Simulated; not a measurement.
# Mo2C3: what a guessed cell relaxes into, part 4 of 4

Where does this trial cell of Mo2C3 go when cell and atoms are let free?

DFT PBE, scalar-relativistic, plane waves, PAW.

## (6) Relaxation on the finer mesh

The end of the coarse run is made exact in the group found at a tolerance of 0.06 Å and reduced to its primitive cell.

File input.yaml:

```yaml
crystal:
  lattice:
    - [4.3777613174, 0.0, 0.0]
    - [-2.1888806587, 3.7912525126, 0.0]
    - [0.0, 0.0, 2.9489630153]
  atoms:
    - { symbol: Mo, position: [0.3333333333, 0.6666666667, 0.0] }
    - { symbol: Mo, position: [0.6666666667, 0.3333333333, 0.0] }
    - { symbol: C, position: [0.2139720357, 0.2139720357, 0.5] }
    - { symbol: C, position: [0.7860279643, 0.0, 0.5] }
    - { symbol: C, position: [0.0, 0.7860279643, 0.5] }
basis:
  ecutwfc: 420
kpoints:
  mp_grid: { grid: [12, 12, 12] }
hamiltonian:
  xc: pbe
scf:
  occupations: { method: gaussian, width: 0.1 }
output:
  forces: true
  stress: true
  eigenvalues: true
relax:
  adjacent_minimum: "off"
  f_tol: 0.01
  max_steps: 80
  cell: { stress_tol: 0.05 }
```

Command:

```bash
dft run input.yaml --threads 1 --pin off --max-ram 2560MiB --backend cpu --events-out ev --progress --plain --runs-dir out
```

The log of the run:

```text
Warning: RAYON_NUM_THREADS=1 ignored (pool sized by the plan → 1); use --threads N
Engine: dft, aarch64-unknown-linux-gnu
Pseudopotentials: kind: paw
Pseudopotential: Mo, paw, valence charge 14, recommended cutoff 420 eV (normal), Mo.paw
Pseudopotential: C, paw, valence charge 4, recommended cutoff 420 eV (normal), C.paw
Functional definition: PBE
  parameter kappa = 0.804
  parameter beta = 0.06672455060314922
  exchange = pbe_x(kappa = kappa, mu = beta*pi^2/3)
  correlation = pbe_c(beta = beta)
Crystal: 5 atoms, lattice volume = 48.945 Å³
Basis set: ecut = 420 eV, 963 PW (Γ), exchange–correlation on 60×60×40 points (8 copies of the dense FFT grid, shifted against one another)
Bands: 25, of which v1, the nominal top of the filled ones, is band 20 counted from 1 (19 counted from 0)
Symmetry: 12 space group operations
Space group: P-62m (ITA 189), of the structure as read, at distance tolerance 3.7e-5 Å
k-points: 133 of 1728 (time reversal used)
Non-local potential: Mo, projectors of the file, l = 0: 3, l = 1: 2, l = 2: 2, l = 3: 1
Non-local potential: C, projectors of the file, l = 0: 2, l = 1: 2, l = 2: 1
PAW form: soft (Blöchl's): semilocal exchange-correlation on the pseudo side does not see the compensation charge
PAW one-centre angular grid: Mo, 590 points (default); XC on 64 Gauss nodes
PAW one-centre angular grid: C, 110 points (default); XC on 64 Gauss nodes
Initial density: superposition of atomic densities (neutral atoms: chi_scale 0, normalization atom), corrected by the library's trained network
Initial wavefunctions: pseudopotential atomic-orbital guess
Functional: x = pbe(κ = 0.804, μ = 0.2195149727645171), c = pbe(β = 0.06672455060314922)
SCF iter   1: F=—  HF=-10659.702759 eV  |F-HF|=—  |Δ(HF+E_count)|=         —  Δρ=1.83e-2  dr2=2.33e-1  ethr=1.77e-3  ⟨swp⟩=5.5  Hψ=14317  notcnv=0
preconditioner: auto → none  [metal: Δε(μ)=0.025 eV  Ē_g=7.816 eV  σ=0.100 eV  W_gap=0.14  n_scr=8 (ndim 8)  ℏωp=26.0 eV  f_vac=0.000  D(μ)=1.89/eV (n_scr^D=8)  sad-step TF]
SCF iter   2: F=—  HF=-10659.684007 eV  |F-HF|=—  |Δ(HF+E_count)|=   1.88e-2  Δρ=1.16e-2  dr2=1.05e-1  ethr=5.83e-4  ⟨swp⟩=1.0  Hψ=4396  notcnv=0
SCF iter   3: F=—  HF=-10659.666280 eV  |F-HF|=—  |Δ(HF+E_count)|=   1.77e-2  Δρ=1.14e-3  dr2=4.56e-4  ethr=2.62e-4  ⟨swp⟩=2.0  Hψ=4959  notcnv=0
SCF iter   4: F=—  HF=-10659.666141 eV  |F-HF|=—  |Δ(HF+E_count)|=   1.39e-4  Δρ=3.40e-4  dr2=4.12e-5  ethr=1.14e-6  ⟨swp⟩=2.1  Hψ=5027  notcnv=0
SCF iter   5: F=—  HF=-10659.666206 eV  |F-HF|=—  |Δ(HF+E_count)|=   6.49e-5  Δρ=1.49e-4  dr2=6.41e-6  ethr=1.03e-7  ⟨swp⟩=2.1  Hψ=4904  notcnv=0  defer=36
SCF iter   6: F=—  HF=-10659.666205 eV  |F-HF|=—  |Δ(HF+E_count)|=   1.02e-6  Δρ=3.32e-5  dr2=2.80e-7  ethr=1.60e-8  ⟨swp⟩=2.6  Hψ=5676  notcnv=0  defer=41
SCF iter   7: F=-10659.666205 eV  HF=-10659.666205 eV  |F-HF|=4.00e-11  |Δ(HF+E_count)|=   4.95e-9  Δρ=4.71e-6  dr2=5.26e-9  ethr=2.50e-10  ⟨swp⟩=6.4  Hψ=12740  notcnv=0
SCF 1 converged in 7 iterations: F = -10659.666205 eV  dr2 = 5.26e-9
relax step   1: F+E_penalty+E_count = -10659.66620466 eV  Δ(F+E_penalty+E_count) = +0.000e0 eV  max|allowed force component| = 3.599e-2 eV/Å  Δτ_max = 0.0000 Å  P = -0.252 GPa  Ω = 48.945 Å³  (7 SCF iters, dr2 threshold 1.00e-7 eV, accepted)
Crystal: 5 atoms, lattice volume = 48.891 Å³
Initial density: handed on by an earlier stage of this run
Initial wavefunctions: those handed on with the density
iter 1 solved again at ethr=9.03e-8 eV; its pass at ethr=3.10e-3 eV (dr2=3.61e-5 eV) is discarded
SCF iter   1: F=—  HF=-10659.666302 eV  |F-HF|=—  |Δ(HF+E_count)|=         —  Δρ=2.93e-4  dr2=4.51e-5  ethr=9.03e-8  ⟨swp⟩=3.1  Hψ=18562  notcnv=0
preconditioner: auto → none  [metal: Δε(μ)=0.022 eV  Ē_g=7.915 eV  σ=0.100 eV  W_gap=0.13  n_scr=8 (ndim 8)  ℏωp=26.0 eV  f_vac=0.000  D(μ)=1.96/eV (n_scr^D=8)]
SCF iter   2: F=—  HF=-10659.666356 eV  |F-HF|=—  |Δ(HF+E_count)|=   5.34e-5  Δρ=9.57e-5  dr2=2.64e-6  ethr=9.03e-8  ⟨swp⟩=2.0  Hψ=4628  notcnv=0
iter 3 did not close the SCF: its close was put off for the readings that it lacked (scf_convergence_deferred on its scf_iter line)
SCF iter   3: F=-10659.666356 eV  HF=-10659.666356 eV  |F-HF|=5.61e-8  |Δ(HF+E_count)|=   7.04e-8  Δρ=2.76e-5  dr2=1.15e-7  ethr=6.60e-9  ⟨swp⟩=2.0  Hψ=4654  notcnv=0
iter 4 did not close the SCF: its close was put off for the readings that it lacked (scf_convergence_deferred on its scf_iter line)
SCF iter   4: F=-10659.666356 eV  HF=-10659.666356 eV  |F-HF|=3.07e-9  |Δ(HF+E_count)|=   6.48e-8  Δρ=7.35e-6  dr2=9.37e-9  ethr=2.87e-10  ⟨swp⟩=2.1  Hψ=4934  notcnv=0
iter 5 did not close the SCF: its close was put off for the readings that it lacked (scf_convergence_deferred on its scf_iter line)
SCF iter   5: F=-10659.666356 eV  HF=-10659.666356 eV  |F-HF|=2.00e-11  |Δ(HF+E_count)|=   5.35e-9  Δρ=8.32e-7  dr2=1.76e-10  ethr=2.34e-11  ⟨swp⟩=2.0  Hψ=4874  notcnv=0
SCF iter   6: F=-10659.666356 eV  HF=-10659.666356 eV  |F-HF|=5.46e-12  |Δ(HF+E_count)|=  5.64e-11  Δρ=1.63e-7  dr2=9.47e-12  ethr=1.00e-12  ⟨swp⟩=1.0  Hψ=8718  notcnv=0
SCF 2 converged in 6 iterations: F = -10659.666356 eV  dr2 = 9.47e-12
relax step   2: F+E_penalty+E_count = -10659.66635574 eV  Δ(F+E_penalty+E_count) = -1.511e-4 eV  max|allowed force component| = 1.523e-2 eV/Å  Δτ_max = 0.0008 Å  P = -0.046 GPa  Ω = 48.891 Å³  energy of the carried Pulay correction = +1.160e-4 eV  (6 SCF iters, dr2 threshold 3.65e-7 eV, accepted)
Crystal: 5 atoms, lattice volume = 48.902 Å³
iter 1 solved again at ethr=1.00e-8 eV; its pass at ethr=3.10e-3 eV (dr2=4.00e-6 eV) is discarded
SCF iter   1: F=—  HF=-10659.666335 eV  |F-HF|=—  |Δ(HF+E_count)|=         —  Δρ=1.34e-4  dr2=7.87e-6  ethr=1.00e-8  ⟨swp⟩=3.2  Hψ=19182  notcnv=0
preconditioner: auto → none  [metal: Δε(μ)=0.020 eV  Ē_g=7.914 eV  σ=0.100 eV  W_gap=0.11  n_scr=8 (ndim 8)  ℏωp=26.0 eV  f_vac=0.000  D(μ)=1.97/eV (n_scr^D=8)]
SCF iter   2: F=—  HF=-10659.666397 eV  |F-HF|=—  |Δ(HF+E_count)|=   6.20e-5  Δρ=4.63e-5  dr2=4.18e-7  ethr=1.00e-8  ⟨swp⟩=2.2  Hψ=5341  notcnv=0
iter 3 did not close the SCF: its close was put off for the readings that it lacked (scf_convergence_deferred on its scf_iter line)
SCF iter   3: F=-10659.666397 eV  HF=-10659.666397 eV  |F-HF|=1.52e-8  |Δ(HF+E_count)|=   2.94e-8  Δρ=1.77e-5  dr2=4.52e-8  ethr=1.04e-9  ⟨swp⟩=2.0  Hψ=5027  notcnv=0
iter 4 did not close the SCF: its close was put off for the readings that it lacked (scf_convergence_deferred on its scf_iter line)
SCF iter   4: F=-10659.666397 eV  HF=-10659.666397 eV  |F-HF|=7.42e-10  |Δ(HF+E_count)|=   1.76e-8  Δρ=2.67e-6  dr2=8.28e-10  ethr=1.13e-10  ⟨swp⟩=2.4  Hψ=5269  notcnv=0
iter 5 did not close the SCF: its close was put off for the readings that it lacked (scf_convergence_deferred on its scf_iter line)
SCF iter   5: F=-10659.666397 eV  HF=-10659.666397 eV  |F-HF|=1.46e-11  |Δ(HF+E_count)|=  8.60e-10  Δρ=4.11e-7  dr2=2.55e-11  ethr=2.07e-12  ⟨swp⟩=2.7  Hψ=5816  notcnv=0
SCF iter   6: F=-10659.666397 eV  HF=-10659.666397 eV  |F-HF|=3.64e-12  |Δ(HF+E_count)|=  2.00e-11  Δρ=6.01e-8  dr2=1.52e-12  ethr=1.00e-12  ⟨swp⟩=1.0  Hψ=7182  notcnv=0
SCF 3 converged in 6 iterations: F = -10659.666397 eV  dr2 = 1.52e-12
relax step   3: F+E_penalty+E_count = -10659.66639670 eV  Δ(F+E_penalty+E_count) = -4.096e-5 eV  max|allowed force component| = 1.825e-2 eV/Å  Δτ_max = 0.0001 Å  P = -0.040 GPa  Ω = 48.902 Å³  energy of the carried Pulay correction = +9.298e-5 eV  (6 SCF iters, dr2 threshold 2.36e-7 eV, accepted)
Crystal: 5 atoms, lattice volume = 48.915 Å³
iter 1 solved again at ethr=1.41e-7 eV; its pass at ethr=3.10e-3 eV (dr2=5.63e-5 eV) is discarded
SCF iter   1: F=—  HF=-10659.666339 eV  |F-HF|=—  |Δ(HF+E_count)|=         —  Δρ=3.20e-4  dr2=6.20e-5  ethr=1.41e-7  ⟨swp⟩=2.7  Hψ=17633  notcnv=0
preconditioner: auto → none  [metal: Δε(μ)=0.017 eV  Ē_g=7.914 eV  σ=0.100 eV  W_gap=0.09  n_scr=8 (ndim 8)  ℏωp=26.0 eV  f_vac=0.000  D(μ)=1.98/eV (n_scr^D=20)]
SCF iter   2: F=—  HF=-10659.666386 eV  |F-HF|=—  |Δ(HF+E_count)|=   4.69e-5  Δρ=9.05e-5  dr2=2.07e-6  ethr=1.41e-7  ⟨swp⟩=2.0  Hψ=4805  notcnv=0
SCF iter   3: F=—  HF=-10659.666384 eV  |F-HF|=—  |Δ(HF+E_count)|=   2.17e-6  Δρ=3.10e-5  dr2=1.74e-7  ethr=5.18e-9  ⟨swp⟩=2.3  Hψ=4442  notcnv=0
iter 4 did not close the SCF: its close was put off for the readings that it lacked (scf_convergence_deferred on its scf_iter line)
SCF iter   4: F=-10659.666384 eV  HF=-10659.666384 eV  |F-HF|=1.52e-9  |Δ(HF+E_count)|=  9.35e-10  Δρ=5.13e-6  dr2=3.56e-9  ethr=4.34e-10  ⟨swp⟩=2.2  Hψ=4509  notcnv=0
iter 5 did not close the SCF: its close was put off for the readings that it lacked (scf_convergence_deferred on its scf_iter line)
SCF iter   5: F=-10659.666384 eV  HF=-10659.666384 eV  |F-HF|=2.18e-11  |Δ(HF+E_count)|=   2.06e-9  Δρ=6.98e-7  dr2=8.01e-11  ethr=8.90e-12  ⟨swp⟩=2.6  Hψ=5500  notcnv=0
SCF iter   6: F=-10659.666384 eV  HF=-10659.666384 eV  |F-HF|=1.82e-12  |Δ(HF+E_count)|=  3.64e-11  Δρ=1.06e-7  dr2=4.73e-12  ethr=1.00e-12  ⟨swp⟩=1.3  Hψ=7421  notcnv=0
SCF 4 converged in 6 iterations: F = -10659.666384 eV  dr2 = 4.73e-12
relax step   4: F+E_penalty+E_count = -10659.66638420 eV  Δ(F+E_penalty+E_count) = +1.250e-5 eV  max|allowed force component| = 9.108e-3 eV/Å  Δτ_max = 0.0011 Å  P = -0.066 GPa  Ω = 48.915 Å³  energy of the carried Pulay correction = +6.509e-5 eV  (6 SCF iters, dr2 threshold 2.08e-8 eV, accepted)
iter 1 solved again at ethr=1.17e-8 eV; its pass at ethr=3.10e-3 eV (dr2=4.67e-6 eV) is discarded
SCF iter   1: F=—  HF=-10659.666358 eV  |F-HF|=—  |Δ(HF+E_count)|=         —  Δρ=9.67e-5  dr2=5.07e-6  ethr=1.17e-8  ⟨swp⟩=2.9  Hψ=17873  notcnv=0
preconditioner: auto → none  [metal: Δε(μ)=0.019 eV  Ē_g=7.915 eV  σ=0.100 eV  W_gap=0.11  n_scr=8 (ndim 8)  ℏωp=26.0 eV  f_vac=0.000  D(μ)=1.97/eV (n_scr^D=20)]
SCF iter   2: F=—  HF=-10659.666420 eV  |F-HF|=—  |Δ(HF+E_count)|=   6.27e-5  Δρ=2.83e-5  dr2=1.73e-7  ethr=1.17e-8  ⟨swp⟩=2.0  Hψ=4806  notcnv=0
SCF iter   3: F=—  HF=-10659.666420 eV  |F-HF|=—  |Δ(HF+E_count)|=   3.04e-8  Δρ=1.01e-5  dr2=1.61e-8  ethr=4.33e-10  ⟨swp⟩=2.5  Hψ=4563  notcnv=0
iter 4 did not close the SCF: its close was put off for the readings that it lacked (scf_convergence_deferred on its scf_iter line)
SCF iter   4: F=-10659.666420 eV  HF=-10659.666420 eV  |F-HF|=1.53e-10  |Δ(HF+E_count)|=   2.00e-9  Δρ=1.66e-6  dr2=4.09e-10  ethr=4.03e-11  ⟨swp⟩=2.8  Hψ=5389  notcnv=0
iter 5 did not close the SCF: its close was put off for the readings that it lacked (scf_convergence_deferred on its scf_iter line)
SCF iter   5: F=-10659.666420 eV  HF=-10659.666420 eV  |F-HF|=3.64e-12  |Δ(HF+E_count)|=  2.33e-10  Δρ=2.48e-7  dr2=1.58e-11  ethr=1.02e-12  ⟨swp⟩=2.7  Hψ=5167  notcnv=0
SCF iter   6: F=-10659.666420 eV  HF=-10659.666420 eV  |F-HF|=0.00e0  |Δ(HF+E_count)|=  3.64e-12  Δρ=4.71e-8  dr2=6.51e-13  ethr=1.00e-12  ⟨swp⟩=1.0  Hψ=7191  notcnv=0
SCF 5 converged in 6 iterations: F = -10659.666420 eV  dr2 = 6.51e-13
relax step   5: F+E_penalty+E_count = -10659.66642041 eV  Δ(F+E_penalty+E_count) = -3.621e-5 eV  max|allowed force component| = 4.829e-5 eV/Å  Δτ_max = 0.0004 Å  P = +0.002 GPa  Ω = 48.902 Å³  energy of the carried Pulay correction = +9.343e-5 eV  (6 SCF iters, dr2 threshold 1.14e-8 eV, accepted)
Initial wavefunctions: pseudopotential atomic-orbital guess (no wavefunctions were taken with the density)
iter 1 solved again at ethr=2.75e-8 eV; its pass at ethr=3.10e-3 eV (dr2=1.10e-5 eV) is discarded
SCF iter   1: F=—  HF=-10659.666261 eV  |F-HF|=—  |Δ(HF+E_count)|=         —  Δρ=5.25e-6  dr2=2.49e-9  ethr=2.75e-8  ⟨swp⟩=3.6  Hψ=24256  notcnv=0
preconditioner: auto → none  [metal: Δε(μ)=0.019 eV  Ē_g=7.915 eV  σ=0.100 eV  W_gap=0.10  n_scr=8 (ndim 8)  ℏωp=26.0 eV  f_vac=0.000  D(μ)=1.97/eV (n_scr^D=20)]
SCF iter   2: F=—  HF=-10659.666326 eV  |F-HF|=—  |Δ(HF+E_count)|=   6.42e-5  Δρ=2.66e-6  dr2=4.61e-10  ethr=6.22e-12  ⟨swp⟩=2.9  Hψ=6910  notcnv=0
iter 3 did not close the SCF: its close was put off for the readings that it lacked (scf_convergence_deferred on its scf_iter line)
SCF iter   3: F=-10659.666326 eV  HF=-10659.666326 eV  |F-HF|=9.46e-11  |Δ(HF+E_count)|=   1.43e-9  Δρ=6.79e-7  dr2=3.94e-11  ethr=1.15e-12  ⟨swp⟩=2.0  Hψ=5025  notcnv=0
iter 4 did not close the SCF: its close was put off for the readings that it lacked (scf_convergence_deferred on its scf_iter line)
SCF iter   4: F=-10659.666326 eV  HF=-10659.666326 eV  |F-HF|=0.00e0  |Δ(HF+E_count)|=  1.02e-10  Δρ=1.13e-7  dr2=1.99e-12  ethr=1.00e-12  ⟨swp⟩=1.0  Hψ=3325  notcnv=0
iter 5 did not close the SCF: its close was put off for the readings that it lacked (scf_convergence_deferred on its scf_iter line)
SCF iter   5: F=-10659.666326 eV  HF=-10659.666326 eV  |F-HF|=0.00e0  |Δ(HF+E_count)|=  3.64e-12  Δρ=3.04e-8  dr2=1.63e-13  ethr=1.00e-12  ⟨swp⟩=1.0  Hψ=3325  notcnv=0
iter 6 did not close the SCF: its close was put off for the readings that it lacked (scf_convergence_deferred on its scf_iter line)
SCF iter   6: F=-10659.666326 eV  HF=-10659.666326 eV  |F-HF|=1.82e-12  |Δ(HF+E_count)|=  1.82e-12  Δρ=6.62e-9  dr2=1.68e-14  ethr=1.00e-12  ⟨swp⟩=1.0  Hψ=3325  notcnv=0
SCF iter   7: F=-10659.666326 eV  HF=-10659.666326 eV  |F-HF|=1.82e-12  |Δ(HF+E_count)|=    0.00e0  Δρ=9.58e-10  dr2=4.30e-16  ethr=1.00e-12  ⟨swp⟩=1.4  Hψ=7260  notcnv=0
SCF 6 converged in 7 iterations: F = -10659.666326 eV  dr2 = 4.30e-16
relax step   6: F+E_penalty+E_count = -10659.66632564 eV  Δ(F+E_penalty+E_count) = +9.477e-5 eV  max|allowed force component| = 4.527e-5 eV/Å  Δτ_max = 0.0000 Å  P = -0.000 GPa  Ω = 48.902 Å³  stress off target by 3.87e-4 GPa  SCF on the basis re-selected at this cell (its energy is not comparable with the rows above)  (7 SCF iters)
basis re-selected at this cell: Δ(F+E_penalty+E_count) = +9.477e-5 eV, ΔP = -0.003 GPa vs the last step (what re-selecting the basis moved, of the pressure what is left beyond the Pulay correction that the steps carried, after the strain that the cell walked since its last selection, with what the two solves' SCF thresholds leave and, on support functions, any second-order correction that the steps lacked; it is no measure of the basis error at this ecutwfc). This SCF's stress stands 3.87e-4 GPa from its target on what of the cell is left free (relax.cell.stress_tol is 5.00e-2 GPa) and its largest allowed force component is 4.53e-5 eV/Å (relax.f_tol is 1.00e-2 eV/Å): within both
SCF converged after 7 iterations
Free energy (F): -10659.666326 eV
Harris-Foulkes:  -10659.666326 eV  (|F-HF|=1.82e-12)
Internal energy: -10659.656456 eV  (E = F + TS)
E sigma→0 (E₀):  -10659.661391 eV
Entropy (-TS):   -0.009869 eV (-1.974 meV/atom)
Fermi energy:    18.263791 eV
--- Per-component energies (eV) ---
  E_band       = -72.254111
  E_kinetic    = 1150.424892
  E_local      = -1927.058144  (includes V_loc(G=0)·N_el)
  E_nonlocal   = 366.572860
  E_hartree    = 640.844921
  E_xc         = -511.001160
  E_vxc        = -636.832904  (∫ρ·V_xc dr)
  E_paw        = -6699.554794  (= ΣΔE_a)
  E_vpaw       = -307.050751  (= ΣTr[D̂ρ^β])
  E_aug_tail   = 0.000094  (compensation charges beyond the density's cutoff)
  E_ewald      = -3679.885126
  E_smearing   = -0.009869  (= −TS)
  E_closure    = 0.000000  (closes the sum)
  Σ components = -10659.666326   (vs F -10659.666326, Δ=0.00e0)
--- Forces (eV/Å), atoms counted from 1 ---
  atom   1  Mo     0.00000000     0.00000000     0.00000000
  atom   2  Mo     0.00000000    -0.00000000     0.00000000
  atom   3  C     -0.00002263    -0.00003920     0.00000000
  atom   4  C      0.00004527     0.00000000     0.00000000
  atom   5  C     -0.00002263     0.00003920     0.00000000
  max |Σ_I F_I| component: 2.59e-16 eV/Å
--- Stress (GPa, compression-positive) ---
       -0.000387       0.000000       0.000000
        0.000000      -0.000387       0.000000
        0.000000       0.000000       0.000104
  P = ⅓ Tr σ = -0.0002 GPa (-0.002 kbar)
--- Band table (eV; the first three rows and the last of 133) ---
  k-point 0: bands = ["-42.8241", "-42.4254", "-17.4061", "-17.4061", "-16.7681", "-16.4471", "-16.2047", "-16.2047", "0.7442", "8.7777", "8.7777", "9.9352", "13.8528", "13.8528", "14.8658", "15.1148", "15.1162", "16.3548", "16.3548", "17.5696", "17.5696", "18.7810", "18.7810", "20.4948", "20.4948"]
  k-point 1: bands = ["-42.8205", "-42.4223", "-17.4007", "-17.4007", "-16.8089", "-16.4796", "-16.2008", "-16.2008", "0.8114", "8.8054", "8.8054", "10.0587", "13.4930", "13.4930", "13.9746", "15.3559", "15.9138", "16.4479", "16.4479", "17.5409", "17.5409", "18.8122", "18.8122", "20.7415", "20.7415"]
  k-point 2: bands = ["-42.8109", "-42.4138", "-17.3860", "-17.3860", "-16.9192", "-16.5679", "-16.1903", "-16.1903", "1.0004", "8.8817", "8.8817", "10.3821", "12.7725", "12.7725", "12.9430", "16.0584", "16.2439", "16.2439", "16.7485", "17.4899", "17.4899", "19.3075", "19.3075", "21.1624", "21.1624"]
  k-point 132: bands = ["-42.5777", "-42.5777", "-17.4926", "-17.1370", "-17.1370", "-16.7406", "-16.7406", "-15.9595", "1.7541", "8.2590", "8.2590", "10.5874", "11.0936", "14.7546", "14.7546", "14.8702", "14.8702", "16.8706", "17.4458", "17.4458", "17.7447", "19.6977", "19.6977", "21.3433", "22.0106"]
--- Relaxed structure (5 steps of the walk, 5 accepted, 1 SCFs on fresh bases) ---
  F+E_penalty+E_count = -10659.66632564 eV   max|allowed force component| = 4.527e-5 eV/Å   (the final SCF, on the basis selected at the relaxed cell)
  cell:  # Å, volume = 48.9016 Å³
    - [4.377605327616889, -2.4009694082399378e-36, 0.0]
    - [-2.1888026638084446, 3.791117421458326, 0.0]
    - [0.0, 0.0, 2.9465854805402825]
  atoms:
    - { symbol: Mo, position: [0.33333333333333326, 0.6666666666666665, 0.0] }
    - { symbol: Mo, position: [0.6666666666666666, 0.33333333333333326, 0.0] }
    - { symbol: C, position: [0.21366343778593702, 0.21366343778593702, 0.49999999999999994] }
    - { symbol: C, position: [0.7863365622140629, -1.2868859987529796e-20, 0.49999999999999994] }
    - { symbol: C, position: [-5.551115123125783e-17, 0.7863365622140628, 0.49999999999999994] }
```

It took 1.9 min on 1 thread of Arm Neoverse V1, shared host; peak memory 0.44 GiB.

The steps of the relaxation:

| step | E - E(step 1) (eV/cell) | largest force component (eV/Å) | pressure (GPa) | volume (Å³) |
| --- | --- | --- | --- | --- |
| 1 | 0.0000 | 0.0360 | -0.25 | 48.94 |
| 2 | -0.0002 | 0.0152 | -0.05 | 48.89 |
| 3 | -0.0002 | 0.0182 | -0.04 | 48.90 |
| 4 | -0.0002 | 0.0091 | -0.07 | 48.91 |
| 5 | -0.0002 | 0.0000 | 0.00 | 48.90 |
| 6 | -0.0001 | 0.0000 | 0.00 | 48.90 |

Step 1 is the start. Step 6 repeats the geometry before it on a plane-wave basis chosen anew for that cell, so its energy need not be comparable with the rows above.

|  | before | after | change |
| --- | --- | --- | --- |
| a (Å) | 4.378 | 4.378 | 0.0 % |
| b (Å) | 4.378 | 4.378 | 0.0 % |
| c (Å) | 2.949 | 2.947 | -0.1 % |
| volume (Å³/atom) | 9.79 | 9.78 | -0.1 % |
| shortest distance (Å) | 1.622 | 1.620 | -0.1 % |
| space group (0.01 Å) | P-62m | P-62m | same |

Forces and stress were held to the start's 12 operations: a distortion of lower symmetry was not tested.

## (7) Changed: mp_grid.grid [15, 15, 15], eigensolver.kind davidson, accuracy medium, ecutwfc left out

File input.yaml:

```yaml
crystal:
  lattice:
    - [4.3776053276, 0.0, 0.0]
    - [-2.1888026638, 3.7911174215, 0.0]
    - [0.0, 0.0, 2.9465854805]
  atoms:
    - { symbol: Mo, position: [0.3333333333, 0.6666666667, 0.0] }
    - { symbol: Mo, position: [0.6666666667, 0.3333333333, 0.0] }
    - { symbol: C, position: [0.2136634378, 0.2136634378, 0.5] }
    - { symbol: C, position: [0.7863365622, 0.0, 0.5] }
    - { symbol: C, position: [0.0, 0.7863365622, 0.5] }
kpoints:
  mp_grid: { grid: [15, 15, 15] }
hamiltonian:
  xc: pbe
scf:
  occupations: { method: gaussian, width: 0.1 }
  eigensolver: { kind: davidson }
output:
  forces: true
  eigenvalues: true
  stress: true
accuracy: medium
```

Command:

```bash
dft run input.yaml --threads 1 --pin off --max-ram 2560MiB --backend cpu --events-out ev --progress --plain --runs-dir out
```

The log of the run, cut to the lines that bear on the results:

```text
Warning: RAYON_NUM_THREADS=1 ignored (pool sized by the plan → 1); use --threads N
[...]
[... 4 set-up lines as earlier in the session ...]
[...]
Crystal: 5 atoms, lattice volume = 48.902 Å³
[...]
  atom   2  Mo    -0.00000000     0.00000000     0.00000000
  atom   3  C      0.00606039     0.01049690     0.00000000
  atom   4  C     -0.01212077     0.00000000     0.00000000
  atom   5  C      0.00606039    -0.01049690     0.00000000
[...]
--- Stress (GPa, compression-positive) ---
        0.058213       0.000000       0.000000
        0.000000       0.058213       0.000000
        0.000000       0.000000      -0.177967
  P = ⅓ Tr σ = -0.0205 GPa (-0.205 kbar)
--- Band table (eV; the first three rows and the last of 216) ---
[... band rows left out ...]
[...]
```

Wall time 42 s (1 thread of Arm Neoverse V1, shared host); peak memory 0.41 GiB.

| run | ending | energy change | pressure (GPa) | gap (eV) | force (eV/Å) | cycles | time |
| --- | --- | --- | --- | --- | --- | --- | --- |
| step 6 | converged | 0 | 0.0 | 0.00 | 0.00 | - | 1.9 min |
| variant | converged | -0.5 meV/atom | 0.0 | 0.00 | 0.01 | 7 | 42 s |

Changing the k-point mesh, solver and accuracy level moves the energy by -0.5 meV/atom.

## (8) Outcome

What follows sums up all 4 parts. Changes of volume or cell count from the first structure of part 1.

| quantity | value |
| --- | --- |
| symmetry at the end (tolerance 0.05 Å) | space group P-62m (No. 189) |
| conventional cell | a = 4.378 Å, b = 4.378 Å, c = 2.947 Å, α = 90.00°, β = 90.00°, γ = 120.00° |
| volume | 9.78 Å³/atom |
| energy over the elements | +1.04 eV/atom |
| gap on the mesh | none (metal) |

What this shows: The symmetry goes from space group P321 (No. 150) to space group P-62m (No. 189), and the volume per atom shrinks by 26.4 % from the first guess. The formation energy is positive, so the separate elements lie lower. No finished test with a distortion of lower symmetry is shown, so the end may be a saddle point. Other magnetic orders were not searched.
